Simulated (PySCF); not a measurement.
# C₃H₇Cl₂In: NMR shieldings

Aim: compute the NMR shieldings of C₃H₇Cl₂In (`CC[CH2][In]([Cl])[Cl]`).

Computed with PySCF 2.14.0 and routines of our own; the level stands in each step. Atoms count from 0.

## (1) The starting structure

13 atoms, charge 0, multiplicity 1; geometry from: GFN2-xTB.

## (2) Relaxing the molecule at PBE0-D3(BJ)/def2-SVP

The job: settings as JSON, then the geometry in Å.

```
{"job": {"xc": "PBE0", "basis": "def2-SVP", "d3": "d3bj", "grid": 1, "maxiter": 30, "shake": 0.03, "kind": "geom"}, "charge": 0, "multiplicity": 1}
In     1.269050     1.967570     0.796370
Cl     3.505770     2.197250     0.763080
Cl     0.134190     4.122640     0.680900
C      0.175170     0.087020     0.758760
C     -0.232450    -0.369700    -0.684690
C     -1.003670    -1.657120    -0.662990
H     -0.807370     0.245960     1.341300
H      0.759210    -0.621290     1.269240
H      0.704060    -0.458070    -1.154630
H     -0.831520     0.408320    -1.128390
H     -1.962990    -1.574450    -0.100070
H     -1.184290    -1.978540    -1.656740
H     -0.494530    -2.421700    -0.199960
```

On the command line:

```
> OMP_NUM_THREADS=1 python heavy_run.py task.json out
```

The driver reads the jobs from task.json and runs them one after another.

Output:

```text
step   0  E = -1228.33859752  max force = 0.060996
step   1  E = -1228.35772602  max force = 0.014390
step   2  E = -1228.35813759  max force = 0.003374
step   3  E = -1228.35820153  max force = 0.001078
step   4  E = -1228.35820287  max force = 0.002637
step   5  E = -1228.35820492  max force = 0.002086
step   6  E = -1228.35820787  max force = 0.001347
step   7  E = -1228.35820838  max force = 0.001056
step   8  E = -1228.35820886  max force = 0.000912
step   9  E = -1228.35820922  max force = 0.000845
step  10  E = -1228.35820945  max force = 0.000809
step  11  E = -1228.35820958  max force = 0.000796
step  12  E = -1228.35820967  max force = 0.000783
step  13  E = -1228.35820976  max force = 0.000767
step  14  E = -1228.35820990  max force = 0.000770
step  15  E = -1228.35821003  max force = 0.000771
step  16  E = -1228.35821015  max force = 0.000771
step  17  E = -1228.35821027  max force = 0.000774
step  18  E = -1228.35821040  max force = 0.000767
step  19  E = -1228.35821053  max force = 0.000767
step  20  E = -1228.35821064  max force = 0.000766
step  21  E = -1228.35821076  max force = 0.000766
step  22  E = -1228.35821087  max force = 0.000767
step  23  E = -1228.35821098  max force = 0.000762
step  24  E = -1228.35821110  max force = 0.000760
step  25  E = -1228.35821120  max force = 0.000758
step  26  E = -1228.35821130  max force = 0.000756
step  27  E = -1228.35821140  max force = 0.000752
step  28  E = -1228.35821150  max force = 0.000755
step  29  E = -1228.35821160  max force = 0.000753
step  30  E = -1228.35821170  max force = 0.000752
optimisation not converged
```

It took 5.7 min on 1 thread of AMD EPYC 7R13, shared host; peak memory 0.53 GiB.

Step by step:

| step | energy from step 0 (eV) | largest force component (eV/Å) |
| --- | --- | --- |
| 0 | 0.0000 | 3.1365 |
| 1 | -0.5205 | 0.7400 |
| 2 | -0.5317 | 0.1735 |
| 3 | -0.5335 | 0.0554 |
| 4 | -0.5335 | 0.1356 |
| 5 | -0.5335 | 0.1073 |
| 6 | -0.5336 | 0.0693 |
| 7 | -0.5336 | 0.0543 |
| 8 | -0.5337 | 0.0469 |
| 9 | -0.5337 | 0.0435 |
| 10 | -0.5337 | 0.0416 |
| 11 | -0.5337 | 0.0409 |
| 12 | -0.5337 | 0.0403 |
| 13 | -0.5337 | 0.0394 |
| 14 | -0.5337 | 0.0396 |
| 15 | -0.5337 | 0.0396 |
| 16 | -0.5337 | 0.0396 |
| 17 | -0.5337 | 0.0398 |
| 18 | -0.5337 | 0.0394 |
| 19 | -0.5337 | 0.0394 |
| 20 | -0.5337 | 0.0394 |
| 21 | -0.5337 | 0.0394 |
| 22 | -0.5337 | 0.0394 |
| 23 | -0.5337 | 0.0392 |
| 24 | -0.5337 | 0.0391 |
| 25 | -0.5337 | 0.0390 |
| 26 | -0.5337 | 0.0389 |
| 27 | -0.5337 | 0.0387 |
| 28 | -0.5337 | 0.0388 |
| 29 | -0.5337 | 0.0387 |
| 30 | -0.5337 | 0.0387 |

Close pairs (by a distance rule), those that changed most:

| bond | before (Å) | after (Å) | change (Å) |
| --- | --- | --- | --- |
| In0–Cl1 | 2.249 | 2.351 | +0.102 |
| In0–Cl2 | 2.438 | 2.350 | -0.089 |
| C5–H12 | 1.029 | 1.102 | +0.073 |
| C4–H8 | 1.052 | 1.104 | +0.052 |
| C3–H6 | 1.153 | 1.102 | -0.052 |
| C3–H7 | 1.050 | 1.101 | +0.051 |
| C3–C4 | 1.568 | 1.526 | -0.042 |
| C5–H11 | 1.060 | 1.101 | +0.041 |

The end geometry stands in the next job.

The optimisation stopped before it met its thresholds, so this geometry is not quite a stationary point, and what follows inherits that.

| at the end point | value |
| --- | --- |
| point group (found at 0.08 Å tolerance) | C1 |
| rotational constants (GHz, main isotopes) | 1.770, 0.798, 0.577 |
| dipole moment (D) | 4.34 |

## (3) NMR shieldings: PBE0/pcSseg-1 In:us-x2c-TZVPall-2c, spin–orbit

The job: settings as JSON, then the geometry in Å.

```
{"job": {"kind": "hnmr", "xc": "PBE0", "basis": {"default": "pcSseg-1", "In": "us-x2c-TZVPall-2c"}, "rel": "so"}, "charge": 0, "multiplicity": 1}
In     1.252359     1.964442     0.751535
Cl     3.599331     2.090659     0.809885
Cl     0.330560     4.124746     0.687046
C      0.116908     0.133592     0.736641
C     -0.260569    -0.348588    -0.661082
C     -1.036390    -1.659170    -0.623468
H     -0.777106     0.323444     1.351750
H      0.736978    -0.608724     1.263329
H      0.645933    -0.483216    -1.275930
H     -0.861538     0.417363    -1.180624
H     -1.974703    -1.550874    -0.056704
H     -1.294532    -2.000295    -1.637758
H     -0.446601    -2.455490    -0.142440
```

Method: PBE0/pcSseg-1 In:us-x2c-TZVPall-2c GIAO NMR shielding, X2C with spin-orbit coupling, screened-nuclear two-electron part, Gaussian nuclei, gas phase.

Output:

```text
spin-free SCF
coarse grid: 53568 points
cycle   1  E = -6921.6382532221  dE =  1.625e-02  |g| = 6.069e-01  |ddm| = 2.352e+02
cycle   2  E = -6921.5692052060  dE =  6.905e-02  |g| = 8.570e-01  |ddm| = 1.557e+00
cycle   3  E = -6921.7296407184  dE = -1.604e-01  |g| = 5.975e-02  |ddm| = 9.102e-01
cycle   4  E = -6921.7300109102  dE = -3.702e-04  |g| = 2.922e-02  |ddm| = 7.279e-02
cycle   5  E = -6921.7301528123  dE = -1.419e-04  |g| = 8.252e-03  |ddm| = 2.800e-02
cycle   6  E = -6921.7301702188  dE = -1.741e-05  |g| = 2.329e-03  |ddm| = 1.072e-02
cycle   7  E = -6921.7301712744  dE = -1.056e-06  |g| = 5.170e-04  |ddm| = 2.270e-03
final grid: 108768 points
cycle   8  E = -6921.7288938829  dE = -5.342e-07  |g| = 1.313e-03  |ddm| = 1.588e-03
cycle   9  E = -6921.7288938161  dE =  6.682e-08  |g| = 7.986e-04  |ddm| = 1.257e-03
cycle  10  E = -6921.7288939271  dE = -1.110e-07  |g| = 4.615e-04  |ddm| = 1.112e-03
cycle  11  E = -6921.7288939793  dE = -5.223e-08  |g| = 8.314e-05  |ddm| = 4.495e-04
cycle  12  E = -6921.7288939809  dE = -1.656e-09  |g| = 1.171e-05  |ddm| = 8.747e-05
converged SCF energy = -6921.7288939809
two-component SCF
cycle   1  E = -6921.1567758852  dE = -6.921e+03  |FDS-SDF| = 4.098e+01
cycle   2  E = -6922.4525041069  dE = -1.296e+00  |FDS-SDF| = 3.004e-01
cycle   3  E = -6922.4528992716  dE = -3.952e-04  |FDS-SDF| = 7.906e-03
cycle   4  E = -6922.4529045146  dE = -5.243e-06  |FDS-SDF| = 3.711e-03
cycle   5  E = -6922.4529053287  dE = -8.141e-07  |FDS-SDF| = 1.218e-03
cycle   6  E = -6922.4529055585  dE = -2.298e-07  |FDS-SDF| = 3.088e-04
cycle   7  E = -6922.4529055954  dE = -3.690e-08  |FDS-SDF| = 9.045e-05
cycle   8  E = -6922.4529055996  dE = -4.127e-09  |FDS-SDF| = 3.224e-05
converged, E = -6922.4529055996

Field gradients (au) and densities at the nuclei (bohr^-3)
atom        Vxx        Vyy        Vzz        centre      nuclear mean
  0 In    -0.9413    -3.7308     4.6721     159542.541     158539.072
  1 Cl    -0.7079    -1.2157     1.9236       2817.116       2817.064
  2 Cl    -0.7076    -1.2139     1.9215       2817.116       2817.064
  3 C     -0.0427    -0.0843     0.1270        114.465        114.465
  4 C     -0.0207    -0.0687     0.0894        114.389        114.389
  5 C     -0.0294    -0.0296     0.0591        114.424        114.424
  6 H     -0.1392    -0.1508     0.2901          0.377          0.377
  7 H     -0.1393    -0.1510     0.2902          0.377          0.377
  8 H     -0.1354    -0.1462     0.2816          0.385          0.385
  9 H     -0.1358    -0.1457     0.2815          0.385          0.385
 10 H     -0.1406    -0.1489     0.2894          0.381          0.381
 11 H     -0.1423    -0.1491     0.2915          0.380          0.380
 12 H     -0.1405    -0.1489     0.2893          0.381          0.381
without picture change
  0 In                           5.1236                    321438.540

Core orbital energies (eV)
atom   shell        mean    spread
  0 In 1s       -27797.312   0.000
  0 In 2s        -4186.003   0.000
  0 In 3s         -805.371   0.000
  0 In 4s         -127.276   0.000
  0 In 2p1/2     -3900.680   0.000
  0 In 2p3/2     -3690.222   0.040
  0 In 3p1/2      -690.021   0.000
  0 In 3p3/2      -651.585   0.122
  0 In 4p1/2       -89.118   0.000
  0 In 4p3/2       -82.377   0.174
  0 In 3d3/2      -448.026   0.118
  0 In 3d5/2      -440.304   0.154
  0 In 4d3/2       -23.066   0.071
  0 In 4d5/2       -22.198   0.102
  1 Cl 1s        -2776.821   0.000
  1 Cl 2s         -260.496   0.000
  1 Cl 3s          -22.181   0.000
  1 Cl 2p1/2      -198.337   0.000
  1 Cl 2p3/2      -196.658   0.090
  2 Cl 1s        -2776.825   0.000
  2 Cl 2s         -260.501   0.000
  2 Cl 3s          -22.189   0.000
  2 Cl 2p1/2      -198.342   0.000
  2 Cl 2p3/2      -196.662   0.090

Shielding tensors (ppm)
atom      isotropic    diamagn.    paramagn.     s11        s22        s33       span
  0 In     3689.41     4621.61     -932.20    3286.56    3603.21    4178.46     891.89
  1 Cl      862.85     1123.07     -260.22     656.89     914.93    1016.73     359.85
  2 Cl      864.58     1123.11     -258.53     657.13     920.04    1016.58     359.46
  3 C       151.01      250.30      -99.29     114.47     157.16     181.40      66.93
  4 C       162.73      247.49      -84.76     151.79     160.08     176.33      24.53
  5 C       164.02      245.66      -81.64     148.69     156.34     187.02      38.33
  6 H        29.80       30.39       -0.59      23.87      29.83      35.68      11.81
  7 H        29.78       30.47       -0.69      23.72      30.03      35.59      11.87
  8 H        29.71       31.29       -1.58      23.01      31.75      34.36      11.35
  9 H        29.65       31.22       -1.57      22.98      31.67      34.31      11.33
 10 H        30.32       28.77        1.55      26.12      28.56      36.27      10.15
 11 H        29.85       27.71        2.14      25.01      26.79      37.76      12.75
 12 H        30.34       28.81        1.53      26.09      28.67      36.24      10.16
```

Run time: 4.4 min. Hardware: 1 thread of AMD EPYC 7R13, shared host; peak memory 1.6 GiB.

In short:

| quantity | value |
| --- | --- |
| energy from spin-orbit coupling | -0.7240 Eh |

Orbitals, density, ELF and potential are computed afterwards from the orbital file.

Frontier orbitals at PBE0/us-x2c-TZVPall-2c+pcSseg-1, with the share of their density that lies nearest to each atom:

| orbital | energy (eV) | lies on |
| --- | --- | --- |
| HOMO | -8.22 | Cl1, Cl2 about 23 % each; C3 23 %; In0 11 % |
| LUMO | -1.74 | In0 41 %; C3 16 %; Cl1, Cl2 about 15 % each |

ELF in a plane through or near 4 of the atoms.

Values, 10 rows by 14 columns:
```
0.00 0.00 0.00 0.00 0.00 0.00 0.00 0.00 0.00 0.00 0.00 0.00 0.00 0.00
0.00 0.02 0.23 0.47 0.30 0.00 0.00 0.00 0.00 0.00 0.00 0.00 0.00 0.00
0.00 0.28 0.81 0.81 0.77 0.07 0.00 0.00 0.00 0.00 0.00 0.00 0.00 0.00
0.00 0.48 0.89 0.12 0.66 0.06 0.01 0.45 0.07 0.19 0.07 0.00 0.00 0.00
0.00 0.14 0.46 0.41 0.36 0.22 0.25 0.60 0.51 0.62 0.37 0.03 0.00 0.00
0.00 0.02 0.11 0.16 0.70 0.23 0.60 0.70 0.84 0.24 0.54 0.04 0.00 0.00
0.00 0.44 0.84 0.80 0.24 0.21 0.12 0.10 0.07 0.93 0.49 0.01 0.00 0.00
0.00 0.45 0.86 0.46 0.73 0.02 0.00 0.00 0.00 0.26 0.05 0.00 0.00 0.00
0.00 0.11 0.53 0.75 0.49 0.01 0.00 0.00 0.00 0.00 0.00 0.00 0.00 0.00
0.00 0.00 0.01 0.03 0.00 0.00 0.00 0.00 0.00 0.00 0.00 0.00 0.00 0.00
```
The map spans 12.8 Å across and 9.1 Å up, centred on the molecule. Atoms in the plane (x, y in Å): In0 (-2.4, 0.0), Cl1 (-3.8, -1.9), Cl2 (-3.7, 2.0), C5 (2.1, 0.0).

log10 of the density (e/Å³) in the same plane.

Ten even steps from '0' (-4.0) to '9' (1.3):
```
0000111100000000000000000000
1011233221000000000000000000
1123445443100000000000000000
0134566654210000000000000000
1245677764321122111110000000
1346789765322333322221000000
1346788765444455444433100000
1245677766555566556554210000
0234566777656677667664310000
0134456899766777778765320000
0134456899766777778765320000
0245566787666666667754310000
1245677766555555566654210000
1356788765444444445543100000
1346788765332222233322000000
1245677654321111112210000000
0134566543210000000000000000
0023444432100000000000000000
0001222221000000000000000000
0000011000000000000000000000
```
The map spans 12.8 Å across and 9.1 Å up, centred on the molecule. Atoms in the plane (x, y in Å): In0 (-2.4, 0.0), Cl1 (-3.8, -1.9), Cl2 (-3.7, 2.0), C5 (2.1, 0.0).

On the surface of density 0.002 e/bohr³ the electrostatic potential runs from -0.98 V near Cl2 to 3.12 V near In0.

## (4) NMR shieldings: PBE0/pcSseg-1 In:us-x2c-TZVPall-2c, spin-free

The job, as its differences from that of step 3:

```diff
@@ -1,2 +1,2 @@
-{"job": {"kind": "hnmr", "xc": "PBE0", "basis": {"default": "pcSseg-1", "In": "us-x2c-TZVPall-2c"}, "rel": "so"}, "charge": 0, "multiplicity": 1}
+{"job": {"kind": "hnmr", "xc": "PBE0", "basis": {"default": "pcSseg-1", "In": "us-x2c-TZVPall-2c"}, "rel": "sf"}, "charge": 0, "multiplicity": 1}
 In     1.252359     1.964442     0.751535
```

With the program's defaults for keys left out, this is: PBE0/pcSseg-1 In:us-x2c-TZVPall-2c GIAO NMR shielding, spin-free X2C, Gaussian nuclei, gas phase.

Output:

```text
spin-free SCF
coarse grid: 53568 points
cycle   1  E = -6921.6382532221  dE =  1.625e-02  |g| = 6.069e-01  |ddm| = 2.352e+02
cycle   2  E = -6921.5692052060  dE =  6.905e-02  |g| = 8.570e-01  |ddm| = 1.557e+00
cycle   3  E = -6921.7296407184  dE = -1.604e-01  |g| = 5.975e-02  |ddm| = 9.102e-01
cycle   4  E = -6921.7300109102  dE = -3.702e-04  |g| = 2.922e-02  |ddm| = 7.279e-02
cycle   5  E = -6921.7301528123  dE = -1.419e-04  |g| = 8.252e-03  |ddm| = 2.800e-02
cycle   6  E = -6921.7301702188  dE = -1.741e-05  |g| = 2.329e-03  |ddm| = 1.072e-02
cycle   7  E = -6921.7301712744  dE = -1.056e-06  |g| = 5.170e-04  |ddm| = 2.270e-03
final grid: 108768 points
cycle   8  E = -6921.7288938829  dE = -5.342e-07  |g| = 1.313e-03  |ddm| = 1.588e-03
cycle   9  E = -6921.7288938161  dE =  6.682e-08  |g| = 7.986e-04  |ddm| = 1.257e-03
cycle  10  E = -6921.7288939271  dE = -1.110e-07  |g| = 4.615e-04  |ddm| = 1.112e-03
cycle  11  E = -6921.7288939793  dE = -5.223e-08  |g| = 8.314e-05  |ddm| = 4.495e-04
cycle  12  E = -6921.7288939809  dE = -1.656e-09  |g| = 1.171e-05  |ddm| = 8.747e-05
converged SCF energy = -6921.7288939809
check of the scalar solution
cycle   1  E = -6921.7288939809  dE = -6.922e+03  |FDS-SDF| = 3.999e+00
cycle   2  E = -6921.7297536631  dE = -8.597e-04  |FDS-SDF| = 2.383e-03
cycle   3  E = -6921.7297536637  dE = -5.957e-10  |FDS-SDF| = 9.098e-05
cycle   4  E = -6921.7297536636  dE =  8.185e-11  |FDS-SDF| = 7.470e-05
converged, E = -6921.7297536636

Field gradients (au) and densities at the nuclei (bohr^-3)
atom        Vxx        Vyy        Vzz        centre      nuclear mean
  0 In    -0.9435    -3.7219     4.6655     159458.013     158454.544
  1 Cl    -0.7063    -1.2137     1.9200       2817.131       2817.080
  2 Cl    -0.7059    -1.2120     1.9179       2817.131       2817.080
  3 C     -0.0425    -0.0840     0.1265        114.465        114.465
  4 C     -0.0207    -0.0687     0.0894        114.389        114.389
  5 C     -0.0294    -0.0296     0.0591        114.424        114.424
  6 H     -0.1392    -0.1508     0.2901          0.377          0.377
  7 H     -0.1393    -0.1510     0.2903          0.377          0.377
  8 H     -0.1354    -0.1462     0.2816          0.385          0.385
  9 H     -0.1358    -0.1457     0.2815          0.385          0.385
 10 H     -0.1406    -0.1489     0.2894          0.381          0.381
 11 H     -0.1423    -0.1491     0.2915          0.380          0.380
 12 H     -0.1405    -0.1489     0.2893          0.381          0.381
without picture change
  0 In                           5.1237                    321448.933

Core orbital energies (eV)
atom   shell        mean    spread
  0 In 1s       -27798.670   0.000
  0 In 2s        -4186.268   0.000
  0 In 3s         -805.430   0.000
  0 In 4s         -127.285   0.000
  0 In 2p        -3757.974   0.065
  0 In 3p         -663.980   0.205
  0 In 4p          -84.544   0.290
  0 In 3d         -443.413   0.170
  0 In 4d          -22.545   0.186
  1 Cl 1s        -2776.818   0.000
  1 Cl 2s         -260.494   0.000
  1 Cl 3s          -22.180   0.000
  1 Cl 2p         -197.214   0.149
  2 Cl 1s        -2776.822   0.000
  2 Cl 2s         -260.498   0.000
  2 Cl 3s          -22.188   0.000
  2 Cl 2p         -197.219   0.149

Shielding tensors (ppm)
atom      isotropic    diamagn.    paramagn.     s11        s22        s33       span
  0 In     2857.63     4997.28    -2139.65    2492.45    2789.52    3290.91     798.45
  1 Cl      870.71     1140.71     -270.01     659.77     925.31    1027.04     367.27
  2 Cl      872.49     1140.76     -268.27     660.08     930.50    1026.88     366.80
  3 C       155.07      250.02      -94.95     123.74     159.82     181.66      57.92
  4 C       162.59      247.23      -84.64     152.75     159.52     175.50      22.75
  5 C       163.51      245.30      -81.79     148.07     155.78     186.67      38.60
  6 H        29.78       30.41       -0.62      23.93      29.66      35.76      11.82
  7 H        29.77       30.48       -0.71      23.80      29.85      35.67      11.88
  8 H        29.65       31.29       -1.64      22.82      31.72      34.41      11.59
  9 H        29.61       31.22       -1.61      22.81      31.65      34.37      11.56
 10 H        30.31       28.77        1.54      26.10      28.54      36.28      10.18
 11 H        29.87       27.71        2.16      25.05      26.78      37.78      12.73
 12 H        30.33       28.81        1.52      26.07      28.65      36.25      10.18
```

It took 89 s on 1 thread of AMD EPYC 7R13, shared host; peak memory 1.3 GiB.

## (5) Shieldings side by side

| run | In0 | Cl2 | Cl1 | C3 | C5 | C4 | H8 | time |
| --- | --- | --- | --- | --- | --- | --- | --- | --- |
| step 3, PBE0/pcSseg-1 In:us-x2c-TZVPall-2c, spin–orbit | 3689.4 | 864.6 | 862.9 | 151.0 | 164.0 | 162.7 | 29.7 | 4.4 min |
| step 4, PBE0/pcSseg-1 In:us-x2c-TZVPall-2c, spin-free | 2857.6 | 872.5 | 870.7 | 155.1 | 163.5 | 162.6 | 29.7 | 89 s |

## (6) Outcome

```
                                                                                quantity                                                               value
                                                                             point group                                                                  C1
                                                    rotational constants (main isotopes)                                                1.77, 0.80, 0.58 GHz
energy from spin-orbit coupling (step 3, PBE0/pcSseg-1 In:us-x2c-TZVPall-2c, spin–orbit)                                                          -0.7240 Eh
                     shieldings (step 3, PBE0/pcSseg-1 In:us-x2c-TZVPall-2c, spin–orbit)  In0 3689.4, Cl1 862.9, Cl2 864.6, C3 151.0, C4 162.7, C5 164.0 ppm
              potential on the surface of density 0.002 e/bohr³, 1st and 99th percentile                                                  -0.98 V and 3.12 V
                      shieldings (step 4, PBE0/pcSseg-1 In:us-x2c-TZVPall-2c, spin-free)  In0 2857.6, Cl1 870.7, Cl2 872.5, C3 155.1, C4 162.6, C5 163.5 ppm
```

The start of the PBE0/def2-SVP relaxation was shaken at random by about 0.03 Å, so part of the energy gained, and of the first lengths quoted, undoes that. Relaxing lowered the energy by 0.534 eV in 30 steps; the close pair that moved most is In0–Cl1, from 2.249 to 2.351 Å. A contracted two-component basis is stiff near heavy nuclei, so the absolute shieldings of the heavy atoms from it are rough. In step 3, In0 has the widest tensor, 892 ppm. At PBE0/us-x2c-TZVPall-2c+pcSseg-1, counted by nearest atom on the grid, the HOMO lies on Cl1, Cl2 about 23 % each; C3 23 %, the LUMO on In0 41 %; C3 16 %. In0 moves most between the runs, by 832 ppm; the labels say what changes from run to run.
